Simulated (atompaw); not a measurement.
# A PAW (atompaw) potential for C, from input to tests

Aim: build the potential from the settings below, then test how well it stands in for the atom: scattering, ghost states and the plane-wave cutoff that it needs.

Program: atompaw 4.2.0.5. Reference atom: LDA (PW92), scalar-relativistic, spherical and spin-unpolarised. All values are calculated.

### Step 1. Settings

Typed settings, in words:

| Property | Result |
| --- | --- |
| element | carbon (C, Z = 6) |
| type | PAW |
| frozen core | [He] |
| valence charge | 4 |
| reference configuration | 2s2 2p1.5 (charge +0.5) |
| partial waves | 2s (bound): rc 1.35 bohr; 2s channel at -0.1 Ry: rc 1.35 bohr; 2p (bound): rc 3.00 bohr; 2p channel at -0.4 Ry: rc 3.00 bohr; 3d channel at 0.2 Ry: rc 3.00 bohr |
| local potential | bessel scheme, radius 2.75 bohr |
| core correction | smooth core density matched at 1.60 bohr |
| augmentation charge | sinc compensation charge, radius 2.95 bohr; PAW radius 3.00 bohr; waves and projectors: custom polynom2 7 10 vanderbiltortho |

An earlier all-electron run gives the scale for the radii.

All-electron outer shells of the reference configuration (LDA (PW92), scalar-relativistic, ld1.x):

```json
{"shell": "1s", "level (eV)": "-277.63", "outermost node (bohr)": "–", "outermost maximum (bohr)": "0.18"}
{"shell": "2s", "level (eV)": "-19.24", "outermost node (bohr)": "0.38", "outermost maximum (bohr)": "1.20"}
{"shell": "2p", "level (eV)": "-10.84", "outermost node (bohr)": "–", "outermost maximum (bohr)": "1.14"}
```

### Step 2. The generation run

Contents of C.input:

```
C 6
LDA-PW scalarrelativistic loggrid 1500 logderivrange -3 5 201
2 2 0 0 0 0
2 1 1.5
0 0 0
c
v
v
2
3.00 2.95 2.75 1.60
y
-0.1
n
y
-0.4
n
y
0.2
n
custom polynom2 7 10 vanderbiltortho sinc
bessel
1.35
1.35
3.00
3.00
3.00
PWSCFOUT
UPFDX 0.0125d0 UPFXMIN -7.d0 UPFZMESH 6.d0
END
```

On the command line:

```console
atompaw < C.input > C.log
```

The output, the file C (summary file):

```text
 Completed calculations for C (AE)

 Exchange-correlation type: LDA, Perdew-Wang correlation

 Radial integration grid is logarithmic 
 r0 =   1.2320561E-03 h =   7.3923368E-03   n =      1500 rmax =   8.0000000E+01

 Scalar relativistic calculation

 AEatom converged in  21 iterations
   nz     =   6.00
   delta  =       1.020649473714E-18

 All Electron Orbital energies:         
  n  l      occupancy      energy
  1  0      2.0000000E+00 -2.0405694E+01
  2  0      2.0000000E+00 -1.4144307E+00
  2  1      1.5000000E+00 -7.9702349E-01

 Total energy
   Total                    :      -74.58522894159387

 ---
 Completed calculations for C (SC)

 Exchange-correlation type: LDA, Perdew-Wang correlation

 Radial integration grid is logarithmic 
 r0 =   1.2320561E-03 h =   7.3923368E-03   n =      1500 rmax =   8.0000000E+01

 Scalar relativistic calculation

 SCatom converged in   1 iterations
   nz     =   6.00
   delta  =       1.672606738539E-17

 Valence Electron Orbital energies:         
  n  l      occupancy      energy
   2  0      2.0000000E+00 -1.4144307E+00
   2  1      1.5000000E+00 -7.9702349E-01

 Total energy
   Total                    :      -74.58522894257955
   Valence                  :      -16.78093550490427

 PAW parameters: 
       lmax =            2
         rc =    3.0024668247244426     
        irc =         1056
   rc_shape =    2.9583847893180071     
    rc_vloc =    2.7678857405486208     
    rc_core =    1.6011572957202709     
   Vloc: truncated form - Vps(r)=A.sin(qr)/r for r<rc
   Projector type: improved polynomial pseudization + Vanderbilt ortho.
   Sinc^2 compensation charge shape zeroed at   2.9584E+00

 Number of basis functions     5
 No.   n  nodes  l      Energy         Cp coeff         Occ
  1    2    1    0   -0.1414431E+01 -0.1019982E+02  0.2000000E+01
  2  999    2    0   -0.1000000E+00 -0.1685517E+02  0.0000000E+00
  3    2    0    1   -0.7970235E+00 -0.1395645E+02  0.1500000E+01
  4  999    1    1   -0.4000000E+00 -0.2602245E+02  0.0000000E+00
  5  999    0    2    0.2000000E+00 -0.8819041E+01  0.0000000E+00

 Eigenvalues of overlap operator (in the basis of projectors):
    1        6.42292696E-01
    2        4.50176912E+00
    3        8.88285432E+00
    4        1.67392099E+01
    5        8.11168654E+02

 Orbital leakage outside PAW augmentation regions
   orb  is_core?  %out_of_sphere
   1 0    T           0.00
   2 0    F           3.36
   2 1    F           7.17

 Summary of PAW energies
   Total valence energy     :    -16.78094023072874
   Smooth energy            :      1.69138169222140
   One center               :    -18.47232192295014
   Smooth kinetic           :      2.36163152082486
   Vloc energy              :      0.68581451912115
   Smooth exch-corr         :     -1.59604405153842
   One-center xc            :     -7.56596215455479
```

It took 0.66 s on 1 thread of Intel Xeon Platinum 8375C at 2.90GHz, shared host.

All-electron and pseudo partial waves u(r) = r·R(r), from the program's wave files:

| r (bohr) | 2s AE | 2s PS |
| --- | --- | --- |
| 0.115 | -0.3566 | 0.1318 |
| 0.231 | -0.2835 | 0.2614 |
| 0.346 | -0.0677 | 0.3831 |
| 0.462 | 0.1730 | 0.4958 |
| 0.577 | 0.3855 | 0.5945 |
| 0.692 | 0.5552 | 0.6781 |
| 0.808 | 0.6808 | 0.7452 |
| 0.923 | 0.7640 | 0.7935 |
| 1.038 | 0.8122 | 0.8231 |
| 1.154 | 0.8323 | 0.8347 |
| 1.269 | 0.8302 | 0.8303 |
| 1.385 | 0.8116 | 0.8116 |
| 1.500 | 0.7815 | 0.7815 |
| 1.615 | 0.7434 | 0.7434 |
| 1.731 | 0.6998 | 0.6998 |
| 1.846 | 0.6539 | 0.6539 |
| 1.962 | 0.6065 | 0.6065 |
| 2.077 | 0.5596 | 0.5596 |
| 2.192 | 0.5140 | 0.5140 |
| 2.308 | 0.4696 | 0.4696 |
| 2.423 | 0.4279 | 0.4279 |
| 2.538 | 0.3886 | 0.3886 |
| 2.654 | 0.3517 | 0.3517 |
| 2.769 | 0.3177 | 0.3177 |
| 2.885 | 0.2861 | 0.2861 |
| 3.000 | 0.2573 | 0.2573 |

### Step 3. Scattering by logarithmic derivatives

Taken from the files of the generation run. The phase is arctan(r·u′/u) with u = r·R, unwrapped, with energies in Ry. A pole is an energy at which the radial function vanishes at the test radius. The pseudo phase is shifted by a multiple of π to meet the all-electron one at the reference energy. Levels narrower than the energy grid can be missing from the poles. The last column is the largest difference on the grid between −1 and +1 Ry.

| channel | radius (bohr) | reference (Ry) | poles AE | poles PS | window around the reference with phases within 0.05 rad (Ry) | largest difference near zero (rad) |
| --- | --- | --- | --- | --- | --- | --- |
| s | 3.00 | -1.41 | -1.27, 2.78 | -1.27, 2.75 | below 4.7 | 0.002 |
| p | 3.00 | -0.80 | -0.61, 2.80 | -0.61, 4.02 | below 0.6 | 0.191 |
| d | 3.00 | 0.20 | 1.93 | 2.46, 4.15 | below 0.5 | 0.122 |

Phases (rad) along the scan:

| E (Ry) | p AE | p PS | d AE | d PS |
| --- | --- | --- | --- | --- |
| -3.00 | 1.360 | 1.363 | 1.381 | 1.396 |
| -2.52 | 1.335 | 1.337 | 1.365 | 1.380 |
| -2.04 | 1.296 | 1.298 | 1.343 | 1.360 |
| -1.56 | 1.220 | 1.222 | 1.314 | 1.330 |
| -1.08 | 0.891 | 0.892 | 1.269 | 1.285 |
| -0.60 | -1.588 | -1.588 | 1.194 | 1.208 |
| -0.12 | -1.857 | -1.857 | 1.034 | 1.040 |
| 0.36 | -2.122 | -2.107 | 0.496 | 0.503 |
| 0.84 | -3.011 | -2.820 | -0.890 | -0.768 |
| 1.32 | -4.195 | -3.997 | -1.376 | -1.264 |
| 1.80 | -4.510 | -4.393 | -1.541 | -1.431 |
| 2.28 | -4.634 | -4.538 | -1.643 | -1.528 |
| 2.76 | -4.707 | -4.613 | -1.742 | -1.961 |
| 3.24 | -4.766 | -4.661 | -1.907 | -4.633 |
| 3.72 | -4.825 | -4.695 | -2.455 | -4.687 |
| 4.20 | -4.904 | -4.722 | -4.001 | -4.715 |
| 4.68 | -5.057 | -4.746 | -4.435 | -4.734 |

### Step 4. Plane-wave convergence, by spherical Bessel functions

This step uses the generator's waves and projectors in a separate script. Basis: spherical Bessel functions vanishing at 20 bohr, q² up to the cutoff; potential fixed at the reference.

All-electron valence levels (Ry): 2s -1.4144, 2p -0.7970. The lowest levels of each channel (Ry) by cutoff; the last column sums, over occupied levels, occupation times the distance from the level at 400 Ry. A positive value at high cutoff is not a bound level.

| cutoff (Ry) | s #1 | p #1 | d #1 | f #1 | Σ f·Δε (mRy) |
| --- | --- | --- | --- | --- | --- |
| 8 | -1.4127 | -0.7922 | -0.0167 | 0.0411 | 10.7 |
| 10 | -1.4139 | -0.7949 | -0.0167 | 0.0411 | 4.3 |
| 12 | -1.4139 | -0.7951 | -0.0167 | 0.0411 | 3.9 |
| 15 | -1.4140 | -0.7959 | -0.0167 | 0.0411 | 2.6 |
| 18 | -1.4142 | -0.7965 | -0.0167 | 0.0411 | 1.2 |
| 21 | -1.4143 | -0.7966 | -0.0167 | 0.0411 | 0.8 |
| 25 | -1.4144 | -0.7967 | -0.0167 | 0.0411 | 0.5 |
| 30 | -1.4144 | -0.7969 | -0.0167 | 0.0411 | 0.2 |
| 400 | -1.4144 | -0.7970 | -0.0167 | 0.0411 | 0.0 |

The sum stays within 10 mRy from 10 Ry and within 1 mRy from 21 Ry. The sum leaves out empty levels, which can need more. Ghost test: no level below the all-electron spectrum of its channel (s, p, d, f tested).

### Step 5. Outcome

| quantity | value |
| --- | --- |
| cutoffs for 10 and 1 mRy, occupied levels | 10 Ry and 21 Ry |
| bound ghosts | none found |
| largest phase difference near zero energy, channels read | 0.191 rad |
| lowest eigenvalue of the overlap (Bessel basis) | 0.796 (s) |
| share of valence orbitals outside the PAW sphere | 2s 3 %, 2p 7 % |
| UPF file | written |

In words: By its cutoff, 10 Ry for the looser tolerance, it is soft on the atom at that tolerance. The slowest occupied level is 2p: taken alone it needs 18 Ry to come within 1 mRy, against 10 Ry for 2s. The Bessel-basis test finds no level below the valence levels. Near zero energy the largest phase difference among the channels read is 0.19 rad, in the p channel. All of this concerns the isolated atom, not yet a solid.
